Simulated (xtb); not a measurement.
# ZrHSCl2F (SMILES [F][Zr]([SH])([Cl])[Cl]): GFN0-xTB

What is the vertical singlet–triplet gap of ZrHSCl2F at GFN0-xTB? 

Program for the calculation: xtb 6.7.1.

5 further runs of the same task are left out: 2 that didn't finish, 3 set aside as unsound or not needed.

## Step 1: The structure to begin with

ZrHSCl2F: 6 atoms, total charge 0, spin state singlet. SMILES: `[F][Zr]([SH])([Cl])[Cl]`. Geometry: a GFN2-xTB relaxation, a rough one for these elements and not checked as a minimum. This is one conformer, not always the lowest.

Bond lengths: F1–Zr2 1.839 Å, Zr2–S3 2.436 Å, Zr2–Cl4 2.256 Å, Zr2–Cl5 2.254 Å, S3–H6 1.344 Å. Angles: F1–Zr2–S3 103.5°, F1–Zr2–Cl4 114.7°, F1–Zr2–Cl5 109.5°, S3–Zr2–Cl4 113.3°, S3–Zr2–Cl5 107.7°, Cl4–Zr2–Cl5 107.9°, Zr2–S3–H6 93.4°.

## Step 2: Energy and forces at GFN0-xTB

in.coord reads:

```
$coord angs
    -0.0307400    -1.8087500    -0.6362800  F
    -0.4159200    -0.0354600    -0.3359700  Zr
     0.7181200     0.4451800     1.7653900  S
    -2.6175700     0.4570800    -0.2943300  Cl
     0.5459800     1.2239100    -1.9384500  Cl
     1.8001200    -0.2819600     1.4396300  H
$end
```

Started as:

```
$ xtb in.coord --gfn 0 --grad -c 0 > out.txt
```

What it wrote (excerpt; [...] marks lines left out):

```text
* xtb version 6.7.1
[...]
          :  # basis functions                  46          :
[...]
          :  # electrons                        32          :
[...]
 Zeroth order Hamiltonian       ...        0 min,  0.000 sec ( 10.550%)
[...]
         ::                     SUMMARY                     ::
         :::::::::::::::::::::::::::::::::::::::::::::::::::::
         :: total energy             -18.096226414948 Eh    ::
         :: gradient norm              0.050803189632 Eh/a0 ::
         :: HOMO-LUMO gap              3.516109187984 eV    ::
         ::.................................................::
         :: H0 energy                -17.929018919146 Eh    ::
         :: repulsion energy           0.063501412679 Eh    ::
         :: electrostat energy        -0.228644058699 Eh    ::
         :: -> Gsolv                   0.000000000000 Eh    ::
         ::    -> Gsasa                0.000000000000 Eh    ::
         ::    -> Gshift               0.000000000000 Eh    ::
         :: dispersion energy         -0.002064849782 Eh    ::
         :: short-range corr.          0.000000000000 Eh    ::
         :: add. restraining           0.000000000000 Eh    ::
         :: total charge               0.000000000000 e     ::
         :::::::::::::::::::::::::::::::::::::::::::::::::::::
[...]
        16        2.0000           -0.4173364             -11.3563 (HOMO)
        17                         -0.2881217              -7.8402 (LUMO)
[...]
     #   Z          covCN         q      C6AA      α(0)
     1   9 F        0.641    -0.318    12.599     4.092
     2  40 Zr       2.918     1.080   288.982    35.216
     3  16 S        1.726    -0.198   146.811    20.430
     4  17 Cl       0.735    -0.330   107.480    15.845
     5  17 Cl       0.735    -0.331   107.499    15.847
     6   1 H        0.925     0.097     1.812     2.105
[...]
     #   Z sym  total        # sym  WBO       # sym  WBO       # sym  WBO
 ---------------------------------------------------------------------------
     1   9 F    0.796 --     2 Zr   0.782
     2  40 Zr   3.258 --     3 S    0.835     4 Cl   0.809     5 Cl   0.806
                             1 F    0.782
     3  16 S    1.801 --     6 H    0.941     2 Zr   0.835
     4  17 Cl   0.836 --     2 Zr   0.809
     5  17 Cl   0.838 --     2 Zr   0.806
     6   1 H    0.966 --     3 S    0.941
 ---------------------------------------------------------------------------
[...]
          | TOTAL ENERGY              -18.096226414948 Eh   |
          | GRADIENT NORM               0.050803189632 Eh/α |
          | HOMO-LUMO GAP               3.516109187984 eV   |
           -------------------------------------------------
[...]
```

Standard error:

```text
normal termination of xtb
```

It took 0.025 s on 1 thread of Intel Xeon 6975P-C (Granite Rapids), shared host.

## Step 3: The triplet

start.xyz reads:

```xyz
6

F     -0.03074    -1.80875    -0.63628
Zr    -0.41592    -0.03546    -0.33597
S      0.71812     0.44518     1.76539
Cl    -2.61757     0.45708    -0.29433
Cl     0.54598     1.22391    -1.93845
H      1.80012    -0.28196     1.43963
```

Started as:

```
$ xtb --gfn 0 -u 2 --grad --json -- start.xyz | tee out.txt
```

What it wrote (excerpt; [...] marks lines left out):

```text
* xtb version 6.7.1
[...]
          :  # basis functions                  46          :
[...]
          :  # electrons                        32          :
[...]
 Zeroth order Hamiltonian       ...        0 min,  0.000 sec ( 12.616%)
[...]
         ::                     SUMMARY                     ::
         :::::::::::::::::::::::::::::::::::::::::::::::::::::
         :: total energy             -17.967061621727 Eh    ::
         :: gradient norm              0.066766444614 Eh/a0 ::
         :: HOMO-LUMO gap              0.223482686637 eV    ::
         ::.................................................::
         :: H0 energy                -17.799854125925 Eh    ::
         :: repulsion energy           0.063501412679 Eh    ::
         :: electrostat energy        -0.228644058699 Eh    ::
         :: -> Gsolv                   0.000000000000 Eh    ::
         ::    -> Gsasa                0.000000000000 Eh    ::
         ::    -> Gshift               0.000000000000 Eh    ::
         :: dispersion energy         -0.002064849782 Eh    ::
         :: short-range corr.          0.000000000000 Eh    ::
         :: add. restraining           0.000000000000 Eh    ::
         :: total charge               0.000000000000 e     ::
         :::::::::::::::::::::::::::::::::::::::::::::::::::::
[...]
        17        0.9869           -0.2881217              -7.8402 (HOMO)
        18        0.0131           -0.2799089              -7.6167 (LUMO)
[...]
     #   Z          covCN         q      C6AA      α(0)
     1   9 F        0.641    -0.318    12.599     4.092
     2  40 Zr       2.918     1.080   288.982    35.216
     3  16 S        1.726    -0.198   146.811    20.430
     4  17 Cl       0.735    -0.330   107.480    15.845
     5  17 Cl       0.735    -0.331   107.499    15.847
     6   1 H        0.925     0.097     1.812     2.105
[...]
          | TOTAL ENERGY              -17.967061621727 Eh   |
          | GRADIENT NORM               0.066766444614 Eh/α |
          | HOMO-LUMO GAP               0.223482686637 eV   |
           -------------------------------------------------
[...]
```

Standard error:

```text
normal termination of xtb
```

It took 0.025 s on 1 thread of Intel Xeon 6975P-C (Granite Rapids), shared host.

## Step 4: What came out

Level: GFN0-xTB.

| quantity | value |
| --- | --- |
| singlet: total energy | -18.09623 Eh |
| singlet: dipole moment | 1.09 D |
| singlet: HOMO energy | -11.36 eV |
| singlet: LUMO energy | -7.84 eV |
| singlet: HOMO–LUMO gap | 3.52 eV |
| singlet: dispersion energy | -5.42 kJ/mol |
| singlet: largest force on an atom | 1.788 eV/Å |
| singlet: mean polarisability (D4 model) | 93.5 bohr³ |
| triplet: total energy | -17.96706 Eh |
| triplet: dipole moment | 10.07 D |
| triplet: HOMO energy (partly filled) | -7.84 eV |
| triplet: LUMO energy | -7.62 eV |
| triplet: dispersion energy | -5.42 kJ/mol |
| triplet: largest force on an atom | 1.972 eV/Å |
| triplet: mean polarisability (D4 model) | 93.5 bohr³ |
| vertical energy of the triplet above the singlet | 3.515 eV |

**Reading.** The method runs without spin polarisation, so open shells lack the exchange term that lowers high spin: such gaps come out too high and can have the wrong sign. The largest force (singlet) is 1.79 eV/Å: the shape isn't a stationary point for this species at this level. At this shape the triplet lies 3.51 eV (339 kJ/mol) above the singlet.
